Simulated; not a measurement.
**ClH3OSn: molecular dynamics**

Aim: follow the molecule's vibrations and see whether its bonds hold. The start is relaxed first. Runs: 40 steps of 4 fs under a Langevin thermostat at 300 K; 250 steps of 0.5 fs under a Langevin thermostat, set from 400 K to 10 K by a schedule. SMILES of the start: [OH][SnH2][Cl].

Program: an electronic-structure code. Level of theory: RKS PBE/def2-SVP. These are calculated values, not measurements.

## 1. Starting point

Bond lengths: Sn1–Cl2 2.410 Å, Sn1–H3 1.740 Å, Sn1–H4 1.739 Å, Sn1–O5 1.959 Å, O5–H6 1.010 Å. Angles: Cl2–Sn1–H3 109.4°, Cl2–Sn1–H4 109.5°, Cl2–Sn1–O5 109.5°, H3–Sn1–H4 109.5°, H3–Sn1–O5 109.5°, H4–Sn1–O5 109.5°, Sn1–O5–H6 109.5°.

Structure file:

```xyz
6

Sn    0.0000    0.0000    0.0000
Cl    0.0000    0.0000    2.4100
H     1.6408    0.0000   -0.5794
H    -0.8195    1.4198   -0.5794
O    -0.9232   -1.5994   -0.6527
H    -1.3778   -2.0650    0.1197
```

## 2. Relaxing the start

Input file input.yaml:

```yaml
crystal:
  periodic: [false, false, false]
  atoms:
    - { symbol: Sn, position_ang: [0.0, 0.0, 0.0] }
    - { symbol: Cl, position_ang: [0.0, 0.0, 2.41] }
    - { symbol: H, position_ang: [1.6408, 0.0, -0.5794] }
    - { symbol: H, position_ang: [-0.8195, 1.4198, -0.5794] }
    - { symbol: O, position_ang: [-0.9232, -1.5994, -0.6527] }
    - { symbol: H, position_ang: [-1.3778, -2.065, 0.1197] }
basis:
  gaussian: { orbitals: def2-SVP }
hamiltonian:
  xc: pbe
relax:
  f_tol: 0.02
  max_steps: 40
```

Run with:

```console
$ dft run input.yaml --threads 1 --pin off --max-ram 2048MiB --backend cpu --events-out ev --progress --plain --runs-dir out
```

What it wrote (excerpt; [...] marks lines left out):

```text
Warning: RAYON_NUM_THREADS=1 ignored (pool sized by the plan → 1); use --threads N
[...]
Functional definition: PBE
[...]
803 factors; their error is unknown
[...]
mean field -20437.69924260 eV, -751.0715939956 hartree, gradient 5.5e-5 eV, S^2 0.000000; 0 other end points of the search recorded, 0 dependent functions left out
[...]
reference -20437.69927954 eV, -751.0715953530 hartree; 25, 25 occupied and 48, 48 virtual orbitals, 803 factors
relax step   1: F+E_penalty+E_count = -20437.69924260 eV  Δ(F+E_penalty+E_count) = +0.000e0 eV  max|allowed force component| = 1.453e0 eV/Å  Δτ_max = 0.0000 Å  (25 SCF iters, accepted)
[...]
relax step   3: F+E_penalty+E_count = -20437.78223934 eV  Δ(F+E_penalty+E_count) = -3.383e-2 eV  max|allowed force component| = 8.627e-2 eV/Å  Δτ_max = 0.0806 Å  (25 SCF iters, accepted)
[...]
relax step   5: F+E_penalty+E_count = -20437.78204255 eV  Δ(F+E_penalty+E_count) = +1.629e-3 eV  max|allowed force component| = 5.086e-1 eV/Å  Δτ_max = 0.0675 Å  (26 SCF iters, rejected (line search))
[...]
relax step   7: F+E_penalty+E_count = -20437.78783831 eV  Δ(F+E_penalty+E_count) = -2.212e-3 eV  max|allowed force component| = 3.768e-1 eV/Å  Δτ_max = 0.0975 Å  (27 SCF iters, accepted)
[...]
relax step   9: F+E_penalty+E_count = -20437.79865571 eV  Δ(F+E_penalty+E_count) = -1.710e-4 eV  max|allowed force component| = 4.120e-2 eV/Å  Δτ_max = 0.0053 Å  (25 SCF iters, accepted)
[...]
relax step  10: F+E_penalty+E_count = -20437.80026430 eV  Δ(F+E_penalty+E_count) = -1.609e-3 eV  max|allowed force component| = 1.804e-2 eV/Å  Δτ_max = 0.0810 Å  (27 SCF iters, accepted)
803 factors; their error is unknown
[...]
mean field -20437.80026430 eV, -751.0753064745 hartree, gradient 1.6e-5 eV, S^2 0.000000; 1 other end points of the search recorded, 0 dependent functions left out
[...]
reference -20437.80030101 eV, -751.0753078236 hartree; 25, 25 occupied and 48, 48 virtual orbitals, 803 factors
Total energy: -20437.80030101 eV, -751.0753078236 hartree
Atom 0 at     0.047341     0.012722     0.025897 Å, force    -0.001797     0.012003    -0.004893 eV/Å
Atom 1 at     0.113263     0.105948     2.401173 Å, force    -0.001383     0.001817     0.009776 eV/Å
Atom 2 at     1.653277    -0.042456    -0.576688 Å, force     0.014837     0.002062    -0.003570 eV/Å
Atom 3 at    -0.972645     1.315401    -0.474138 Å, force    -0.002546    -0.003138     0.003223 eV/Å
Atom 4 at    -0.709882    -1.761135    -0.508938 Å, force    -0.012519    -0.018044    -0.004439 eV/Å
Atom 5 at    -1.611055    -1.875080    -0.149106 Å, force     0.003409     0.005300    -0.000098 eV/Å
Dipole moment:    -0.168756     0.216914    -0.303179 e Å
```

Run time: 18 s. Hardware: 1 thread of Intel Xeon Platinum 8488C (Sapphire Rapids), shared host; peak memory 0.16 GiB.

Step by step:

```
step  energy from step 1 (eV)  largest force component (eV/Å)
   1                   0.0000                          1.4531
   2                  -0.0492                          0.3174
   3                  -0.0830                          0.0863
   4                  -0.0844                          0.0424
  5x                  -0.0828                          0.5086
   6                  -0.0864                          0.0230
   7                  -0.0886                          0.3768
   8                  -0.0992                          0.0459
   9                  -0.0994                          0.0412
  10                  -0.1010                          0.0180
```

Step 1 is the start. 1 step was tried and not accepted (marked x).

After: Bond lengths: Sn1–Cl2 2.378 Å, Sn1–H3 1.716 Å, Sn1–H4 1.728 Å, Sn1–O5 2.002 Å, O5–H6 0.977 Å. Angles: Cl2–Sn1–H3 109.0°, Cl2–Sn1–H4 106.0°, Cl2–Sn1–O5 108.2°, H3–Sn1–H4 118.4°, H3–Sn1–O5 103.4°, H4–Sn1–O5 111.6°, Sn1–O5–H6 110.7°.

## 3. Run 1

40 steps of 4 fs under a Langevin thermostat at 300 K, from the relaxed start.

Input file input.yaml:

```yaml
crystal:
  periodic: [false, false, false]
  atoms:
    - { symbol: Sn, position_ang: [0.047341, 0.012722, 0.025897] }
    - { symbol: Cl, position_ang: [0.113263, 0.105948, 2.401173] }
    - { symbol: H, position_ang: [1.653277, -0.042456, -0.576688] }
    - { symbol: H, position_ang: [-0.972645, 1.315401, -0.474138] }
    - { symbol: O, position_ang: [-0.709882, -1.761135, -0.508938] }
    - { symbol: H, position_ang: [-1.611055, -1.87508, -0.149106] }
basis:
  gaussian: { orbitals: def2-SVP }
hamiltonian:
  xc: pbe
md:
  timestep: 4.0
  n_steps: 40
  ensemble: nvt_langevin
  temperature: 300.0
  initial_velocities: maxwell_boltzmann
  seed: 268928
  friction: 0.02
```

Run with:

```console
$ dft run input.yaml --threads 1 --pin off --max-ram 2048MiB --backend cpu --events-out ev --progress --plain --runs-dir out
```

What it wrote (excerpt; [...] marks lines left out):

```text
Warning: RAYON_NUM_THREADS=1 ignored (pool sized by the plan → 1); use --threads N
[...]
[... 1 set-up line as earlier in the session ...]
[...]
803 factors; their error is unknown
[...]
mean field -20437.80027651 eV, -751.0753069233 hartree, gradient 7.1e-5 eV, S^2 0.000000; 0 other end points of the search recorded, 0 dependent functions left out
[...]
reference -20437.80031304 eV, -751.0753082655 hartree; 25, 25 occupied and 48, 48 virtual orbitals, 803 factors
md step     0: t =     0.00 fs  T =   250.0 K  F+E_penalty+E_count = -20437.80027651 eV  E_kin = 0.193890 eV  (25 SCF iters)
[...]
md step    10: t =    40.00 fs  T =  1481.6 K  F+E_penalty+E_count = -20430.81155716 eV  E_kin = 1.149060 eV  (44 SCF iters)
[...]
md step    20: t =    80.00 fs  T =   442.9 K  F+E_penalty+E_count = -20430.83326107 eV  E_kin = 0.343480 eV  (101 SCF iters)
[...]
md step    30: t =   120.00 fs  T =   255.8 K  F+E_penalty+E_count = -20430.66698279 eV  E_kin = 0.198421 eV  (42 SCF iters)
[...]
md step    39: t =   156.00 fs  T =   431.5 K  F+E_penalty+E_count = -20430.73013609 eV  E_kin = 0.334618 eV  (44 SCF iters)
[...]
md step    40: t =   160.00 fs  T =   243.2 K  F+E_penalty+E_count = -20430.55200204 eV  E_kin = 0.188578 eV  (271 SCF iters)
Total energy: -20430.55205802 eV, -750.8089398067 hartree
Atom 0 at     0.031360    -0.105389     0.172875 Å, force    -1.804149    -0.986920    -0.050696 eV/Å
Atom 1 at    -0.256224    -0.154484     2.577135 Å, force     0.011832     0.026252    -0.642909 eV/Å
Atom 2 at     1.377473     0.639631    -0.286783 Å, force     2.012929     1.085335    -0.281061 eV/Å
Atom 3 at    -1.189937     0.897940    -0.696238 Å, force     0.141507    -0.527094     0.566158 eV/Å
Atom 4 at     0.469426    -1.855083    -0.688197 Å, force    -0.362531     0.402451     0.408594 eV/Å
Atom 5 at    -8.914885    -4.231807     6.245230 Å, force     0.000411    -0.000024    -0.000086 eV/Å
Dipole moment:    -0.529430     0.295071     0.145585 e Å
```

Wall time 77 s (1 thread of Intel Xeon Platinum 8488C (Sapphire Rapids), shared host); peak memory 0.14 GiB.

## 4. What the atoms did

One step in 3; energies are changes from step 0:

```
time (fs)  T (K)  potential energy change (meV/atom)
      0.0    250                                 0.0
     12.0   2065                               116.6
     24.0   2294                              1140.1
     36.0   1425                              1180.7
     48.0   1058                              1176.8
     60.0    653                              1168.7
     72.0    485                              1166.1
     84.0    435                              1163.4
     96.0    482                              1169.6
    108.0    251                              1189.4
    120.0    256                              1188.9
    132.0    422                              1170.6
    144.0    424                              1163.8
    156.0    431                              1178.4
    160.0    243                              1208.0
```

time (fs), T (K) and a bar:
```
      0.0        250 
      8.0        249 
     12.0       2065 #####################
     20.0       2811 ##############################
     28.0       1757 ##################
     36.0       1425 ##############
     40.0       1482 ##############
     48.0       1058 ##########
     56.0        624 ####
     64.0        759 ######
     68.0        575 ####
     76.0        424 ##
     84.0        435 ##
     92.0        454 ###
     96.0        482 ###
    104.0        261 
    112.0        239 
    120.0        256 
    124.0        334 #
    132.0        422 ##
    140.0        432 ##
    148.0        417 ##
    152.0        326 #
    160.0        243
```

Bonds that form or break, judged by distance (formed within 1.15 times the sum of covalent radii and held on average over 12 fs, broken when stretched by half; pairs already stretched at the start don't count as bonds):

```
time (fs)   bond   event
     16.0  O5–H6  breaks
```

## 5. Snapshots as a file

Positions (Å) and forces (eV/Å):

```xyz
6
time_fs=20.0 T=2811 dE=6.6519
Sn    0.037    0.011    0.033   -2.153    0.358    0.719
Cl    0.115    0.073    2.448    0.039   -0.062   -0.392
H     1.523   -0.011   -0.609    1.757    0.144   -0.613
H    -0.995    1.433   -0.370    0.420   -0.699    0.152
O    -0.489   -1.789   -0.640   -0.529    0.022    0.533
H    -2.824   -2.716    1.338    0.465    0.236   -0.398
6
time_fs=40.0 T=1482 dE=6.9887
Sn    0.005    0.009    0.054    0.051   -0.242   -0.132
Cl    0.096    0.007    2.416   -0.030   -0.088    0.320
H     1.639    0.143   -0.451    0.444    0.179   -0.106
H    -0.957    1.386   -0.274   -0.215    0.060   -0.165
O    -0.223   -1.754   -0.786   -0.256    0.088    0.086
H    -4.641   -3.663    3.351    0.006    0.003   -0.003
6
time_fs=60.0 T=653 dE=7.0122
Sn   -0.021    0.010    0.064    0.878   -0.037   -0.706
Cl    0.051   -0.070    2.387   -0.225   -0.082    0.911
H     1.618    0.632   -0.129   -0.098   -0.082   -0.167
H    -1.096    1.184   -0.518   -0.458    0.257   -0.057
O    -0.062   -1.732   -0.825   -0.098   -0.056    0.019
H    -5.939   -4.249    4.660    0.001    0.000    0.000
6
time_fs=80.0 T=443 dE=6.9670
Sn   -0.026    0.016    0.063    1.007   -0.471   -0.034
Cl   -0.022   -0.125    2.464   -0.058    0.051   -0.343
H     1.357    1.043   -0.379   -0.285   -0.314    0.184
H    -1.431    0.722   -0.539   -0.693    0.312   -0.073
O     0.077   -1.778   -0.801    0.028    0.422    0.266
H    -6.724   -4.295    5.497    0.001    0.000    0.000
6
time_fs=100.0 T=320 dE=7.0602
Sn   -0.005    0.002    0.060   -0.744    0.223    0.715
Cl   -0.114   -0.162    2.543    0.152    0.114   -0.893
H     0.872    1.486   -0.336   -0.010   -0.509    0.109
H    -1.740    0.359   -0.258    0.437   -0.123    0.048
O     0.238   -1.767   -0.745    0.163    0.295    0.022
H    -7.307   -4.261    5.900    0.001    0.000    0.000
6
time_fs=120.0 T=256 dE=7.1333
Sn    0.017   -0.018    0.076   -0.721    0.234    0.642
Cl   -0.178   -0.153    2.537    0.236    0.021   -0.459
H     0.884    1.526   -0.206   -0.170   -0.727   -0.016
H    -1.770    0.327    0.041    0.634   -0.164   -0.269
O     0.375   -1.784   -0.709    0.021    0.636    0.102
H    -7.780   -4.157    6.188    0.001    0.000    0.000
6
time_fs=140.0 T=432 dE=6.9565
Sn    0.040   -0.062    0.126   -0.882    0.355    0.481
Cl   -0.230   -0.135    2.512    0.054   -0.018   -0.086
H     1.342    0.971   -0.162    0.383    0.478   -0.086
H    -1.571    0.411   -0.395    0.270    0.044    0.026
O     0.429   -1.762   -0.693    0.175   -0.859   -0.336
H    -8.340   -4.094    6.157    0.001    0.000    0.000
6
time_fs=160.0 T=243 dE=7.2483
Sn    0.031   -0.105    0.173   -1.804   -0.987   -0.051
Cl   -0.256   -0.154    2.577    0.012    0.026   -0.643
H     1.377    0.640   -0.287    2.013    1.085   -0.281
H    -1.190    0.898   -0.696    0.141   -0.527    0.566
O     0.469   -1.855   -0.688   -0.362    0.403    0.409
H    -8.915   -4.232    6.245    0.000    0.000    0.000
```

Reading of run 1. The temperature runs away to 5589 K: the integration has become unstable, and nothing after that is physical.

(Continued in part 2 of 2.)
